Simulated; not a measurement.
# CH₄AlFS: geometry optimisation

Aim: relax CH₄AlFS at this level.

Method: RKS CAM-B3LYP-D4/def2-SVP; program: unnamed code.

## Step 1: Starting geometry

SMILES `[F][AlH][CH2]S`, 8 atoms, charge 0, spin multiplicity 1.

Atoms are counted from 1 here; the program's logs count them from 0.

Bond lengths: F1–Al2 1.689 Å, Al2–C3 1.954 Å, Al2–S4 2.560 Å, Al2–H5 1.586 Å, C3–S4 1.895 Å, C3–H6 1.105 Å, C3–H7 1.108 Å, S4–H8 1.366 Å. Angles: F1–Al2–C3 116.7°, F1–Al2–S4 106.5°, F1–Al2–H5 118.9°, C3–Al2–S4 47.3°, C3–Al2–H5 124.3°, S4–Al2–H5 115.5°, Al2–C3–S4 83.4°, Al2–C3–H6 126.8°, Al2–C3–H7 116.4°, S4–C3–H6 110.1°, S4–C3–H7 104.2°, H6–C3–H7 109.7°, Al2–S4–C3 49.3°, Al2–S4–H8 85.9°, C3–S4–H8 96.4°.

Geometry (Å):

```xyz
8

F    -1.87981    1.31189   -0.05319
Al   -0.25002    1.05482   -0.41251
C     0.68537   -0.28691    0.65743
S     0.04763   -1.47440   -0.67434
H     0.43769    1.94210   -1.53345
H     0.39840   -0.65097    1.66054
H     1.78732   -0.32219    0.54841
H    -1.22656   -1.57435   -0.19289
```

## Step 2: Relaxation

The input, input.yaml:

```yaml
crystal:
  periodic: [false, false, false]
  atoms:
    - { symbol: F, position_ang: [-1.879813, 1.311893, -0.053188] }
    - { symbol: Al, position_ang: [-0.250021, 1.054822, -0.412513] }
    - { symbol: C, position_ang: [0.685371, -0.286911, 0.657427] }
    - { symbol: S, position_ang: [0.047625, -1.474401, -0.674341] }
    - { symbol: H, position_ang: [0.437689, 1.942105, -1.533453] }
    - { symbol: H, position_ang: [0.398402, -0.650965, 1.660542] }
    - { symbol: H, position_ang: [1.787321, -0.32219, 0.548414] }
    - { symbol: H, position_ang: [-1.226564, -1.574352, -0.192888] }
basis:
  gaussian: { orbitals: def2-SVP }
hamiltonian:
  xc: { name: CAM-B3LYP }
  dispersion: d4
output:
  forces: true
relax:
  f_tol: 0.003
  max_steps: 120
```

The run is started by

```sh
dft run input.yaml --threads 1 --pin off --max-ram 2560MiB --backend cpu --events-out ev --progress --plain --runs-dir out
```

The program printed:

```text
Warning: RAYON_NUM_THREADS=1 ignored (pool sized by the plan → 1); use --threads N
The last accepted step is kept in <dir> (removed where the run ends without a failure and the disk answers)
Engine: dft, aarch64-unknown-linux-gnu
Functional definition: CAM-B3LYP
  parameter alpha = 0.19
  parameter beta = 0.46
  parameter omega = 0.33/bohr
  parameter ac = 0.81
  exchange = (1 - alpha - beta)*b88_x + beta*b88_x_sr(omega) + alpha*exact_x + beta*exact_x_lr(omega)
  correlation = (1 - ac)*vwn5_c + ac*lyp_c
858 factors; integrals over basis functions are off by at most 4.9e-4 eV
305 factors; integrals over basis functions are off by at most 8.1e-7 eV
mean field evaluation 1: about -21239.7021 eV, gradient 4.6e1 eV
mean field evaluation 2: about -21238.2214 eV, gradient 5.7e1 eV
mean field evaluation 4: about -21243.8593 eV, gradient 2.1e0 eV
mean field evaluation 8: about -21243.8787 eV, gradient 6.7e-2 eV
mean field evaluation 16: about -21243.8787 eV, gradient 6.9e-5 eV
mean field -21243.87873895 eV, -780.6981440380 hartree, gradient 6.9e-5 eV, S^2 0.000000; 0 other end points of the search recorded, 0 dependent functions left out
the calculation of the forces begins
reference -21243.87885714 eV, -780.6981483815 hartree; 24, 24 occupied and 60, 60 virtual orbitals, 858 factors
relax step   1: F+E_penalty+E_count = -21244.01734770 eV  Δ(F+E_penalty+E_count) = +0.000e0 eV  max|allowed force component| = 5.703e-1 eV/Å  Δτ_max = 0.0000 Å  (26 SCF iters, accepted)
these checks for a lower state are left out or cut short: starts, cluster_reference, orbital_swaps, neighbouring_geometries, increment
858 factors; integrals over basis functions are off by at most 4.8e-4 eV
305 factors; integrals over basis functions are off by at most 7.8e-7 eV
mean field -21243.89554677 eV, -780.6987617141 hartree, gradient 7.6e-6 eV, S^2 0.000000; 0 other end points of the search recorded, 0 dependent functions left out
the calculation of the forces begins
reference -21243.89566502 eV, -780.6987660597 hartree; 24, 24 occupied and 60, 60 virtual orbitals, 858 factors
relax step   2: F+E_penalty+E_count = -21244.03453080 eV  Δ(F+E_penalty+E_count) = -1.718e-2 eV  max|allowed force component| = 3.135e-1 eV/Å  Δτ_max = 0.0297 Å  (31 SCF iters, accepted)
these checks for a lower state are left out or cut short: starts, cluster_reference, orbital_swaps, neighbouring_geometries, increment
858 factors; integrals over basis functions are off by at most 4.7e-4 eV
305 factors; integrals over basis functions are off by at most 7.8e-7 eV
mean field -21243.89875586 eV, -780.6988796461 hartree, gradient 8.9e-6 eV, S^2 0.000000; 0 other end points of the search recorded, 0 dependent functions left out
the calculation of the forces begins
reference -21243.89887413 eV, -780.6988839924 hartree; 24, 24 occupied and 60, 60 virtual orbitals, 858 factors
relax step   3: F+E_penalty+E_count = -21244.03780500 eV  Δ(F+E_penalty+E_count) = -3.274e-3 eV  max|allowed force component| = 7.973e-2 eV/Å  Δτ_max = 0.0226 Å  (30 SCF iters, accepted)
these checks for a lower state are left out or cut short: starts, cluster_reference, orbital_swaps, neighbouring_geometries, increment
858 factors; integrals over basis functions are off by at most 4.7e-4 eV
305 factors; integrals over basis functions are off by at most 7.8e-7 eV
mean field evaluation 32: about -21243.8895 eV, gradient 2.2e-3 eV
mean field -21243.89931875 eV, -780.6989003321 hartree, gradient 7.3e-6 eV, S^2 0.000000; 0 other end points of the search recorded, 0 dependent functions left out
the calculation of the forces begins
reference -21243.89943697 eV, -780.6989046766 hartree; 24, 24 occupied and 60, 60 virtual orbitals, 858 factors
relax step   4: F+E_penalty+E_count = -21244.03845598 eV  Δ(F+E_penalty+E_count) = -6.510e-4 eV  max|allowed force component| = 2.952e-2 eV/Å  Δτ_max = 0.0137 Å  (31 SCF iters, accepted)
these checks for a lower state are left out or cut short: starts, cluster_reference, orbital_swaps, neighbouring_geometries, increment
858 factors; integrals over basis functions are off by at most 4.7e-4 eV
305 factors; integrals over basis functions are off by at most 7.9e-7 eV
mean field -21243.89931858 eV, -780.6989003257 hartree, gradient 1.1e-5 eV, S^2 0.000000; 0 other end points of the search recorded, 0 dependent functions left out
the calculation of the forces begins
reference -21243.89943678 eV, -780.6989046693 hartree; 24, 24 occupied and 60, 60 virtual orbitals, 858 factors
relax step   5: F+E_penalty+E_count = -21244.03844613 eV  Δ(F+E_penalty+E_count) = +9.850e-6 eV  max|allowed force component| = 1.883e-2 eV/Å  Δτ_max = 0.0088 Å  (25 SCF iters, rejected (line search))
these checks for a lower state are left out or cut short: starts, cluster_reference, orbital_swaps, neighbouring_geometries, increment
858 factors; integrals over basis functions are off by at most 4.7e-4 eV
305 factors; integrals over basis functions are off by at most 7.9e-7 eV
mean field -21243.89947298 eV, -780.6989059997 hartree, gradient 2.7e-5 eV, S^2 0.000000; 0 other end points of the search recorded, 0 dependent functions left out
the calculation of the forces begins
reference -21243.89959121 eV, -780.6989103446 hartree; 24, 24 occupied and 60, 60 virtual orbitals, 858 factors
relax step   6: F+E_penalty+E_count = -21244.03856396 eV  Δ(F+E_penalty+E_count) = -1.080e-4 eV  max|allowed force component| = 6.126e-3 eV/Å  Δτ_max = 0.0036 Å  (24 SCF iters, accepted)
these checks for a lower state are left out or cut short: starts, cluster_reference, orbital_swaps, neighbouring_geometries, increment
858 factors; integrals over basis functions are off by at most 4.7e-4 eV
305 factors; integrals over basis functions are off by at most 7.9e-7 eV
mean field -21243.89953290 eV, -780.6989082017 hartree, gradient 6.5e-5 eV, S^2 0.000000; 0 other end points of the search recorded, 0 dependent functions left out
the calculation of the forces begins
reference -21243.89965115 eV, -780.6989125475 hartree; 24, 24 occupied and 60, 60 virtual orbitals, 858 factors
relax step   7: F+E_penalty+E_count = -21244.03858709 eV  Δ(F+E_penalty+E_count) = -2.313e-5 eV  max|allowed force component| = 5.100e-3 eV/Å  Δτ_max = 0.0034 Å  (22 SCF iters, accepted)
these checks for a lower state are left out or cut short: starts, cluster_reference, orbital_swaps, neighbouring_geometries, increment
858 factors; integrals over basis functions are off by at most 4.7e-4 eV
305 factors; integrals over basis functions are off by at most 7.9e-7 eV
mean field -21243.89956012 eV, -780.6989092020 hartree, gradient 2.3e-5 eV, S^2 0.000000; 0 other end points of the search recorded, 0 dependent functions left out
the calculation of the forces begins
reference -21243.89967839 eV, -780.6989135485 hartree; 24, 24 occupied and 60, 60 virtual orbitals, 858 factors
relax step   8: F+E_penalty+E_count = -21244.03859631 eV  Δ(F+E_penalty+E_count) = -9.219e-6 eV  max|allowed force component| = 3.847e-3 eV/Å  Δτ_max = 0.0051 Å  (24 SCF iters, accepted)
these checks for a lower state are left out or cut short: starts, cluster_reference, orbital_swaps, neighbouring_geometries, increment
858 factors; integrals over basis functions are off by at most 4.7e-4 eV
305 factors; integrals over basis functions are off by at most 7.9e-7 eV
mean field -21243.89956881 eV, -780.6989095215 hartree, gradient 3.3e-5 eV, S^2 0.000000; 0 other end points of the search recorded, 0 dependent functions left out
the calculation of the forces begins
reference -21243.89968708 eV, -780.6989138679 hartree; 24, 24 occupied and 60, 60 virtual orbitals, 858 factors
relax step   9: F+E_penalty+E_count = -21244.03859889 eV  Δ(F+E_penalty+E_count) = -2.576e-6 eV  max|allowed force component| = 1.153e-3 eV/Å  Δτ_max = 0.0010 Å  (20 SCF iters, accepted)
858 factors; integrals over basis functions are off by at most 4.7e-4 eV
305 factors; integrals over basis functions are off by at most 7.9e-7 eV
mean field evaluation 64: about -21243.8896 eV, gradient 6.7e-2 eV
mean field -21243.89956881 eV, -780.6989095215 hartree, gradient 3.3e-5 eV, S^2 0.000000; 1 other end points of the search recorded, 0 dependent functions left out
the calculation of the forces begins
reference -21243.89968708 eV, -780.6989138679 hartree; 24, 24 occupied and 60, 60 virtual orbitals, 858 factors
Total energy: -21244.03871716 eV, -780.7040231289 hartree
Atom 0 at    -1.849851     1.310654    -0.050705 Å, force    -0.000532     0.000083     0.000029 eV/Å
Atom 1 at    -0.239874     1.061058    -0.410060 Å, force    -0.000440     0.000143     0.000185 eV/Å
Atom 2 at     0.677217    -0.285400     0.636297 Å, force     0.001153     0.000136    -0.000286 eV/Å
Atom 3 at     0.039538    -1.473339    -0.670012 Å, force    -0.000940    -0.000725    -0.000386 eV/Å
Atom 4 at     0.433465     1.948095    -1.512835 Å, force     0.000536     0.000045    -0.000188 eV/Å
Atom 5 at     0.378019    -0.625450     1.634235 Å, force    -0.000268    -0.000245     0.000488 eV/Å
Atom 6 at     1.771029    -0.327331     0.547686 Å, force    -0.000221     0.000306     0.000158 eV/Å
Atom 7 at    -1.209533    -1.608286    -0.174607 Å, force     0.000711     0.000256    -0.000001 eV/Å
Dipole moment:     0.250373    -0.266874     0.219358 e Å
```

It took 34 s on 1 thread of Arm Neoverse V2, shared host; peak memory 0.19 GiB.

Relaxation path:

```csv
step,energy from step 1 (eV),largest force component (eV/Å)
1,0.0000,0.5703
2,-0.0172,0.3135
3,-0.0205,0.0797
4,-0.0211,0.0295
5,-0.0211,0.0188
6,-0.0212,0.0061
7,-0.0212,0.0051
8,-0.0212,0.0038
9,-0.0213,0.0012
```

Bond lengths before and after, largest changes first:

```csv
bond,before (Å),after (Å),change (Å)
F1–Al2,1.689,1.668,-0.020
Al2–H5,1.586,1.567,-0.019
Al2–C3,1.954,1.936,-0.018
C3–S4,1.895,1.877,-0.018
S4–H8,1.366,1.350,-0.015
C3–H7,1.108,1.098,-0.010
C3–H6,1.105,1.096,-0.009
Al2–S4,2.560,2.563,+0.003
```

## Step 3: What came out

| quantity | value |
| --- | --- |
| energy gained | 0.0213 eV |
| root mean square move | 0.027 Å |
| dipole moment | 2.05 D |

Bond lengths: F1–Al2 1.668 Å, Al2–C3 1.936 Å, Al2–S4 2.563 Å, Al2–H5 1.567 Å, C3–S4 1.877 Å, C3–H6 1.096 Å, C3–H7 1.098 Å, S4–H8 1.350 Å. Angles: F1–Al2–C3 116.4°, F1–Al2–S4 106.0°, F1–Al2–H5 118.8°, C3–Al2–S4 46.8°, C3–Al2–H5 124.8°, S4–Al2–H5 116.2°, Al2–C3–S4 84.4°, Al2–C3–H6 125.3°, Al2–C3–H7 117.0°, S4–C3–H6 110.2°, S4–C3–H7 105.0°, H6–C3–H7 109.5°, Al2–S4–C3 48.8°, Al2–S4–H8 87.8°, C3–S4–H8 97.0°. No frequencies were computed here.
